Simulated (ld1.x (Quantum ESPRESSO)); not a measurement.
**Lithium: generating and testing a PAW potential**

Task: generate the file, and judge it by its errors in other configurations, its logarithmic derivatives, its ghosts and its cutoff.

The numbers are computed with ld1.x (Quantum ESPRESSO) 7.5 (PBE, scalar-relativistic, spin-unpolarised reference atom).

### 1 The atom and the settings

Typed settings, in words:

| Quantity | Value |
| --- | --- |
| element | lithium (Li, Z = 3) |
| type | PAW |
| frozen core | none |
| valence charge | 3 |
| reference configuration | 1s2 2s1 2p0 |
| partial waves | 1s (bound): rcut 0.90, rcutus 1.00 bohr; 2s (bound): rcut 0.90, rcutus 1.00 bohr; 2p (bound, empty): rcut 3.55, rcutus 5.30 bohr; 2p channel at 3.85 Ry: rcut 3.55, rcutus 5.30 bohr; 3d channel at 0.15 Ry: rcut 3.10, rcutus 3.85 bohr; 3d channel at 0.5 Ry: rcut 3.10, rcutus 3.85 bohr |
| local potential | all-electron potential smoothed inside 4.70 bohr (lloc = -1) |
| core correction | not asked for |
| augmentation charge | PSQ, inside the norm-conserving radii |

An earlier all-electron run gives the scale for the radii.

All-electron outer shells of the reference configuration (PBE, scalar-relativistic, ld1.x):

| shell | level (eV) | outermost node (bohr) | outermost maximum (bohr) |
| --- | --- | --- | --- |
| 1s | -51.85 | – | 0.36 |
| 2s | -2.87 | 0.83 | 3.12 |
| 2p | -1.09 | – | 3.81 |

### 2 The generation run

Li.in reads:

```
 &input
   title='Li', zed=3., rel=1, dft='PBE', iswitch=3,
   config='[He] 2s1 2p0 3d-2',
   nld=3, rlderiv=5.75, eminld=-6.0, emaxld=5.0, deld=0.02
 /
 &inputp
   pseudotype=3, lpaw=.true., tm=.true., lloc=-1, rcloc=4.70,
   nlcc=.false.,
   which_augfun='PSQ', rmatch_augfun_nc=.true.,
   file_pseudopw='Li.UPF', file_wfcaegen='ae.wfc', file_wfcncgen='nc.wfc', file_beta='beta', file_chi='chi', file_wfcusgen='us.wfc'
 /
6
1S  1  0   2.00   0.00  0.90  1.00  0.0
2S  2  0   1.00   0.00  0.90  1.00  0.0
2P  2  1   0.00   0.00  3.55  5.30  0.0
2P  2  1   0.00   3.85  3.55  5.30  0.0
3D  3  2  -2.00   0.15  3.10  3.85  0.0
3D  3  2  -2.00   0.50  3.10  3.85  0.0
 &test
   configts(1)='1s2 2s1 2p0'
 /
```

On the command line:

```console
$ ld1.x < Li.in > Li.out
```

The output, Li.out (without the banner and most projector matrices):

```text
     Program LD1 v.7.5
     --------------------------- All-electron run ----------------------------

     Li
     scalar relativistic calculation

     atomic number is  3.00
     dft =PBE   lsd =0 sic =0 latt =0  beta=0.20 tr2=1.0E-14
     Exchange-correlation= PBE
                           (   1   4   3   4   0   0   0)
     mesh =1017 r(mesh) =  99.62247 a.u. xmin = -7.00 dx = 0.01250
     1 Ry =  13.60569312 eV, c = 137.03599908

     n l     nl                  e(Ry)          e(Ha)          e(eV)
     1 0     1S 1( 2.00)        -3.8112        -1.9056       -51.8546
     2 0     2S 1( 1.00)        -0.2113        -0.1056        -2.8742
     2 1     2P 1( 0.00)        -0.0801        -0.0401        -1.0900

     final scf error:  2.8E-15 reached in  30 iterations

     Etot =     -14.904546 Ry,      -7.452273 Ha,    -202.786677 eV

     Ekin =      14.808355 Ry,       7.404177 Ha,     201.477929 eV
     Encl =     -34.203215 Ry,     -17.101608 Ha,    -465.358450 eV
     Eh   =       8.064463 Ry,       4.032231 Ha,     109.722603 eV
     Exc  =      -3.574148 Ry,      -1.787074 Ha,     -48.628759 eV

     normalization and overlap integrals

     s(1S/1S) =  1.000000  <r> =   0.5819  <r2> =    0.4657  r(max) =   0.3593
     s(2S/2S) =  1.000000  <r> =   3.9071  <r2> =   18.2004  r(max) =   3.1233
     s(2P/2P) =  1.000000  <r> =   5.0407  <r2> =   31.4579  r(max) =   3.8148

     ------------------------ End of All-electron run ------------------------

     --------------------- Generating PAW atomic setup --------------------

      Generating local potential from pseudized AE potential:
      Matching radius rcloc =   4.7000

      Local pseudo, rcloc= 4.718 Estimated cut-off energy=     2.86 Ry

      Computing core charge for PAW:
      Integrated core pseudo-charge :   0.00
      Wfc-us  1S rcutus= 1.001  Estimated cut-off energy=    49.84 Ry
      Wfc-us  2S rcutus= 1.001  Estimated cut-off energy=   102.51 Ry
      Wfc-us  2P rcutus= 5.346  Estimated cut-off energy=     2.72 Ry
      Wfc-us  2P rcutus= 5.346  Estimated cut-off energy=     5.26 Ry
      Wfc-us  3D rcutus= 3.863  Estimated cut-off energy=     6.99 Ry
      Wfc-us  3D rcutus= 3.863  Estimated cut-off energy=     7.41 Ry

     Required augmentation: PSQ   radius:    5.300000

     Q pseudized with Bessel functions
     Expected ecutrho=     426.5815 due to l1=  0   l2=  2

     Estimated PAW energy =  -14.904540 Ryd

     The PAW screened D coefficients
    -8.70614    -1.03928     0.00000     0.00000     0.00000     0.00000
    -1.03928    -0.68098     0.00000     0.00000     0.00000     0.00000
     0.00000     0.00000    -0.18409     0.46238     0.00000     0.00000
     0.00000     0.00000     0.46238    -3.04549     0.00000     0.00000
     0.00000     0.00000     0.00000     0.00000    -0.07629    -0.08777
     0.00000     0.00000     0.00000     0.00000    -0.08777    -0.10111

     The PAW descreened D coefficients (US)
    -9.66179    -1.12284     0.00000     0.00000     0.00000     0.00000
    -1.12284    -0.67974     0.00000     0.00000     0.00000     0.00000
     0.00000     0.00000    -0.24681     0.12189     0.00000     0.00000
     0.00000     0.00000     0.12189    -2.05716     0.00000     0.00000
     0.00000     0.00000     0.00000     0.00000    -0.07566    -0.08745
     0.00000     0.00000     0.00000     0.00000    -0.08745    -0.10136

     ------------------- End of pseudopotential generation -------------------

     [... the all-electron block is printed once more ...]


     Computing logarithmic derivative in   5.72680

       Warning: n=1, l=0 expected 0 nodes, found 1
       Setting wfc to zero for this iteration
       (This warning will only be printed once per wavefunction)

     Computing logarithmic derivative in   5.72680
     Computing the partial wave expansion
     R is outside the sphere for l=    0 j= 0.00
     R is outside the sphere for l=    0 j= 0.00
     R is outside the sphere for l=    1 j= 0.00
     R is outside the sphere for l=    1 j= 0.00
     R is outside the sphere for l=    2 j= 0.00
     R is outside the sphere for l=    2 j= 0.00

     ---------------------- Testing the pseudopotential ----------------------

     Li
     scalar relativistic calculation

     atomic number is  3.00   valence charge is  3.00
     dft = SLA  PW   PBX  PBC   lsd =0 sic =0 latt =0  beta=0.20 tr2=1.0E-14
     mesh =1017 r(mesh) =  99.62247 xmin = -7.00 dx = 0.01250

     n l     nl             e AE (Ry)        e PS (Ry)    De AE-PS (Ry)
     1 0     1S   1( 2.00)       -3.81124       -3.81123       -0.00001
     2 0     2S   1( 1.00)       -0.21125       -0.21125       -0.00000
     2 1     2P   1( 0.00)       -0.08011       -0.08011        0.00000

     eps = 6.7E-17  iter =  4

     Etot =     -14.904546 Ry,      -7.452273 Ha,    -202.786677 eV
     Etotps =   -14.904540 Ry,      -7.452270 Ha,    -202.786594 eV

     Ekin =      14.808424 Ry,       7.404212 Ha,     201.478866 eV
     Encl =     -34.203288 Ry,     -17.101644 Ha,    -465.359436 eV
     Ehrt =       8.064480 Ry,       4.032240 Ha,     109.722837 eV
     Ecxc =      -3.574155 Ry,      -1.787078 Ha,     -48.628862 eV

     ---------------------- End of pseudopotential test ----------------------
```

Wall time 2.1 s (1 thread, shared host). This counts the later configuration tests of the new file too.

Partial waves on a coarse radial grid (AE all-electron, PS pseudo):

| r (bohr) | 2s AE | 2s PS | 2p AE | 2p PS |
| --- | --- | --- | --- | --- |
| 0.265 | -0.1876 | -0.1897 | 0.0230 | 0.0060 |
| 0.530 | -0.1356 | -0.1590 | 0.0681 | 0.0236 |
| 0.795 | -0.0185 | -0.0207 | 0.1186 | 0.0516 |
| 1.060 | 0.1054 | 0.1054 | 0.1685 | 0.0884 |
| 1.325 | 0.2161 | 0.2161 | 0.2152 | 0.1316 |
| 1.590 | 0.3072 | 0.3072 | 0.2573 | 0.1786 |
| 1.855 | 0.3789 | 0.3789 | 0.2950 | 0.2269 |
| 2.120 | 0.4351 | 0.4351 | 0.3299 | 0.2737 |
| 2.385 | 0.4759 | 0.4759 | 0.3603 | 0.3168 |
| 2.650 | 0.5023 | 0.5023 | 0.3854 | 0.3544 |
| 2.915 | 0.5161 | 0.5161 | 0.4051 | 0.3850 |
| 3.180 | 0.5192 | 0.5192 | 0.4194 | 0.4081 |
| 3.445 | 0.5135 | 0.5135 | 0.4285 | 0.4235 |
| 3.710 | 0.5006 | 0.5006 | 0.4327 | 0.4317 |
| 3.975 | 0.4822 | 0.4822 | 0.4327 | 0.4336 |
| 4.240 | 0.4598 | 0.4598 | 0.4289 | 0.4303 |
| 4.505 | 0.4347 | 0.4347 | 0.4221 | 0.4231 |
| 4.770 | 0.4081 | 0.4081 | 0.4128 | 0.4133 |
| 5.035 | 0.3808 | 0.3808 | 0.4016 | 0.4017 |
| 5.300 | 0.3536 | 0.3536 | 0.3889 | 0.3889 |
| 5.565 | 0.3269 | 0.3269 | 0.3753 | 0.3753 |
| 5.830 | 0.3011 | 0.3011 | 0.3609 | 0.3609 |
| 6.095 | 0.2765 | 0.2765 | 0.3462 | 0.3462 |
| 6.360 | 0.2532 | 0.2532 | 0.3312 | 0.3312 |
| 6.625 | 0.2314 | 0.2314 | 0.3161 | 0.3161 |
| 6.890 | 0.2109 | 0.2109 | 0.3010 | 0.3010 |

### 3 Testing the new file in other configurations

Li.test.in reads:

```
 &input
   title='Li', zed=3., rel=1, dft='PBE', iswitch=2,
   config='[He] 2s1 2p0 3d-2'
 /
 &test
   file_pseudo='Li.UPF', nconf=5,
   configts(1)='1s2 2s1 2p0',
   configts(2)='1s2 2s0 2p0',
   configts(3)='1s2 2s0.5 2p0',
   configts(4)='1s2 2s0 2p1',
   configts(5)='1s1 2s1 2p0'
 /
```

On the command line:

```console
$ ld1.x < Li.test.in > Li.test.out
```

Li.test.out, the pseudopotential blocks, each with the warnings that came before it:

```text
     Warning: n=1, l=0 expected 0 nodes, found 1
     ---------------------- Testing the pseudopotential ----------------------

     Li
     scalar relativistic calculation

     atomic number is  3.00   valence charge is  3.00
     dft =SLA  PW   PBX  PBC   lsd =0 sic =0 latt =0  beta=0.20 tr2=1.0E-14
     mesh =1017 r(mesh) =  99.62247 xmin = -7.00 dx = 0.01250

     n l     nl             e AE (Ry)        e PS (Ry)    De AE-PS (Ry)
     1 0     1S   1( 2.00)       -3.81124       -3.81123       -0.00001
     2 0     2S   1( 1.00)       -0.21125       -0.21125       -0.00000
     2 1     2P   1( 0.00)       -0.08011       -0.08011        0.00000

     eps = 1.3E-16  iter =  4

     Etot =     -14.904546 Ry,      -7.452273 Ha,    -202.786677 eV
     Etotps =   -14.904540 Ry,      -7.452270 Ha,    -202.786594 eV

     Ekin =      14.808424 Ry,       7.404212 Ha,     201.478866 eV
     Encl =     -34.203288 Ry,     -17.101644 Ha,    -465.359436 eV
     Ehrt =       8.064480 Ry,       4.032240 Ha,     109.722837 eV
     Ecxc =      -3.574155 Ry,      -1.787078 Ha,     -48.628862 eV

     ---------------------- End of pseudopotential test ----------------------

     BEWARE! Errors in PS-KS equations
     Warning: n=2, l=0 expected 1 nodes, found 2
     Warning: n=2, l=1 expected 0 nodes, found 1
     ---------------------- Testing the pseudopotential ----------------------

     Li
     scalar relativistic calculation

     atomic number is  3.00   valence charge is  3.00
     dft =SLA  PW   PBX  PBC   lsd =0 sic =0 latt =0  beta=0.20 tr2=1.0E-14
     mesh =1017 r(mesh) =  99.62247 xmin = -7.00 dx = 0.01250

     n l     nl             e AE (Ry)        e PS (Ry)    De AE-PS (Ry)
     1 0     1S   1( 2.00)       -4.44039       -4.44039        0.00000
     2 0     2S   1( 0.00)       -0.49921       -0.49921        0.00000
     2 1     2P   1( 0.00)       -0.34903       -0.34903        0.00000

     eps = 3.2E-30  iter =  3

     Etot =     -14.515244 Ry,      -7.257622 Ha,    -197.489959 eV
     Etotps =    -8.880783 Ry,      -4.440391 Ha,    -120.829207 eV
     dEtot_ae =       0.389302 Ry
     dEtot_ps =       6.023757 Ry,   Delta E=      -5.634455 Ry

     Ekin =      -8.880783 Ry,      -4.440391 Ha,    -120.829207 eV
     Encl =       0.000000 Ry,       0.000000 Ha,       0.000000 eV
     Ehrt =       0.000000 Ry,       0.000000 Ha,       0.000000 eV
     Ecxc =       0.000000 Ry,       0.000000 Ha,       0.000000 eV

     ---------------------- End of pseudopotential test ----------------------

     BEWARE! Errors in PS-KS equations
     ---------------------- Testing the pseudopotential ----------------------

     Li
     scalar relativistic calculation

     atomic number is  3.00   valence charge is  3.00
     dft =SLA  PW   PBX  PBC   lsd =0 sic =0 latt =0  beta=0.20 tr2=1.0E-14
     mesh =1017 r(mesh) =  99.62247 xmin = -7.00 dx = 0.01250

     n l     nl             e AE (Ry)        e PS (Ry)    De AE-PS (Ry)
     1 0     1S   1( 2.00)       -4.09819       -4.09742       -0.00077
     2 0     2S   1( 0.50)       -0.39271       -0.39207       -0.00064
     2 1     2P   1( 0.00)       -0.24582       -0.24582        0.00000

     eps = 3.6E-32  iter = 11

     Etot =     -14.753971 Ry,      -7.376985 Ha,    -200.738001 eV
     Etotps =    -8.390871 Ry,      -4.195435 Ha,    -114.163611 eV
     dEtot_ae =       0.150575 Ry
     dEtot_ps =       6.513669 Ry,   Delta E=      -6.363094 Ry

     Ekin =      -8.390871 Ry,      -4.195435 Ha,    -114.163611 eV
     Encl =       0.000000 Ry,       0.000000 Ha,       0.000000 eV
     Ehrt =       0.000000 Ry,       0.000000 Ha,       0.000000 eV
     Ecxc =       0.000000 Ry,       0.000000 Ha,       0.000000 eV

     ---------------------- End of pseudopotential test ----------------------
```

4 tests gave no usable energy difference (1s2 2s0 2p0; 1s2 2s0.5 2p0; 1s2 2s0 2p1; 1s1 2s1 2p0); the test run stopped with "negative rho".

### 4 Logarithmic derivatives

Taken from the files of the generation run. The phase is arctan(r·u′/u) with u = r·R, unwrapped, with energies in Ry. A pole is an energy at which the radial function vanishes at the test radius. The pseudo phase is shifted by a multiple of π to meet the all-electron one at the reference energy. Levels narrower than the energy grid can be missing from the poles. Left out: p, where the overlap operator is not positive , so their phases aren't trusted. The last column is the largest difference on the grid between −1 and +1 Ry.

| channel | radius (bohr) | reference (Ry) | poles AE | poles PS | window around the reference with phases within 0.05 rad (Ry) | largest difference near zero (rad) |
| --- | --- | --- | --- | --- | --- | --- |
| s | 5.73 | -0.21 | -0.11, 1.04, 2.89 | -0.10, 1.21, 3.57 | below 0.2 | 0.297 |
| d | 5.73 | 0.15 | 0.61, 2.00, 4.00 | 0.61, 2.01, 4.21 | below 2.7 | 0.000 |

Phases (rad) along the scan:

| E (Ry) | s AE | s PS | d AE | d PS |
| --- | --- | --- | --- | --- |
| -6.00 | 1.499 | 1.499 | 1.500 | 1.500 |
| -5.48 | 1.495 | 1.495 | 1.496 | 1.496 |
| -4.96 | 1.491 | 1.491 | 1.493 | 1.493 |
| -4.44 | 1.486 | 1.486 | 1.488 | 1.488 |
| -3.92 | 1.481 | 1.481 | 1.483 | 1.483 |
| -3.40 | 1.474 | 1.474 | 1.477 | 1.477 |
| -2.88 | 1.465 | 1.465 | 1.469 | 1.469 |
| -2.36 | 1.453 | 1.453 | 1.458 | 1.458 |
| -1.84 | 1.436 | 1.436 | 1.444 | 1.444 |
| -1.32 | 1.407 | 1.407 | 1.421 | 1.421 |
| -0.80 | 1.345 | 1.345 | 1.381 | 1.381 |
| -0.28 | 0.381 | 0.385 | 1.274 | 1.274 |
| 0.24 | -2.064 | -2.014 | -0.608 | -0.608 |
| 0.76 | -4.578 | -4.514 | -1.660 | -1.660 |
| 1.28 | -4.787 | -4.730 | -3.767 | -3.761 |
| 1.80 | -5.416 | -4.874 | -4.660 | -4.658 |
| 2.32 | -7.726 | -6.776 | -4.786 | -4.780 |
| 2.84 | -7.846 | -7.739 | -5.374 | -5.154 |
| 3.36 | -7.924 | -7.831 | -7.733 | -7.686 |
| 3.88 | -8.185 | -7.885 | -7.840 | -7.817 |
| 4.40 | -10.801 | -7.957 | -7.904 | -7.872 |
| 4.92 | -10.946 | -8.389 | -8.057 | -7.931 |

### 5 Plane-wave convergence, by spherical Bessel functions

A separate test, outside the generator: the pseudo-atom's Hamiltonian at the reference potential is diagonalised in spherical Bessel functions j_l(qr) that vanish at 20 bohr, with q² up to the cutoff.

No cutoffs are read. The overlap operator is not positive in p (lowest eigenvalue -0.202), so the test is not defined there. The ghost test is not conclusive.

### 6 What came out

```
                                                quantity                        value
                                                 cutoffs               not determined
                                            bound ghosts               not determined
                                     configuration tests  no usable energy difference
largest phase difference near zero energy, channels read                    0.297 rad
         lowest eigenvalue of the overlap (Bessel basis)                   -0.202 (p)
               density cutoff estimated by the generator                       427 Ry
```

What this shows: The overlap operator is not positive definite in p, so a plane-wave run would break down once the basis is large enough. The test run broke off, so later configurations gave nothing; no test gave an energy difference. No cutoffs are read. Ghosts could not be judged. Of the channels read, s scatters worst near zero energy, by up to 0.30 rad. All of this concerns the isolated atom, not yet a solid.
